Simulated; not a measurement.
# BaInSn: the cost of one run

Program: an electronic-structure code. Level of theory: DFT r2SCAN, scalar-relativistic, plane waves, PAW. These are calculated values, not measurements.

1 further run of the same task is left out (set aside as unsound or not needed).

## Step 1: The structure to begin with

It takes space group P3m1 (No. 156, trigonal). The conventional cell has a = 4.585 Å, b = 4.585 Å, c = 5.230 Å, α = 90.00°, β = 90.00°, γ = 120.00°. Ba (site symmetry 3m) has 6 Ge at 3.45 to 4.02 Å and 6 In at 3.57 to 3.88 Å as nearest neighbours. In (site symmetry 3m) is surrounded by 3 Ge at 2.72 Å. Ge (site symmetry 3m) has 3 In at 2.72 Å as nearest neighbours.

Structure file:

```cif
data_structure
_symmetry_space_group_name_H-M 'P 1'
_symmetry_Int_Tables_number 1
_cell_length_a 4.5855
_cell_length_b 4.5855
_cell_length_c 5.2300
_cell_angle_alpha 90.000
_cell_angle_beta 90.000
_cell_angle_gamma 120.000
_cell_volume 95.24
loop_
_atom_site_label
_atom_site_type_symbol
_atom_site_fract_x
_atom_site_fract_y
_atom_site_fract_z
_atom_site_occupancy
Ba1 Ba 0.00000 0.00000 0.01224 1
In1 In 0.33333 0.66667 0.55341 1
Ge1 Ge 0.66667 0.33333 0.43435 1
```

It goes back to an entry of the Materials Project, which need not be the stable form.

It is the result of an earlier relaxation at this level (volume 31.75 Å³/atom; gap on the mesh: none (metal)).

## Step 2: Ge → Sn: the starting cell

BaInSn starts from the relaxed positions of BaInGe, with all lengths scaled by 1.027, a guess from tabulated radii.

## Step 3: Probe: one point at the start (BaInSn)

Input file input.yaml:

```yaml
crystal:
  lattice:
    - [4.711290249, 0.0, 0.0]
    - [-2.3556451245, 4.0800970403, 0.0]
    - [0.0, 0.0, 5.3735547473]
  atoms:
    - { symbol: Ba, position: [0.0, 0.0, 0.0122394519] }
    - { symbol: In, position: [0.3333333333, 0.6666666667, 0.5534119392] }
    - { symbol: Sn, position: [0.6666666667, 0.3333333333, 0.434349609] }
basis:
  ecutwfc: 500
kpoints:
  mp_grid: { grid: [6, 6, 4] }
hamiltonian:
  xc: r2scan
scf:
  occupations: { method: gaussian, width: 0.1 }
output:
  forces: true
  stress: true
  eigenvalues: true
```

Q: Estimate wall time and peak memory on 1 thread of an x86-64 CPU, shared host.

About 7.3 s, with a peak of 0.63 GiB.
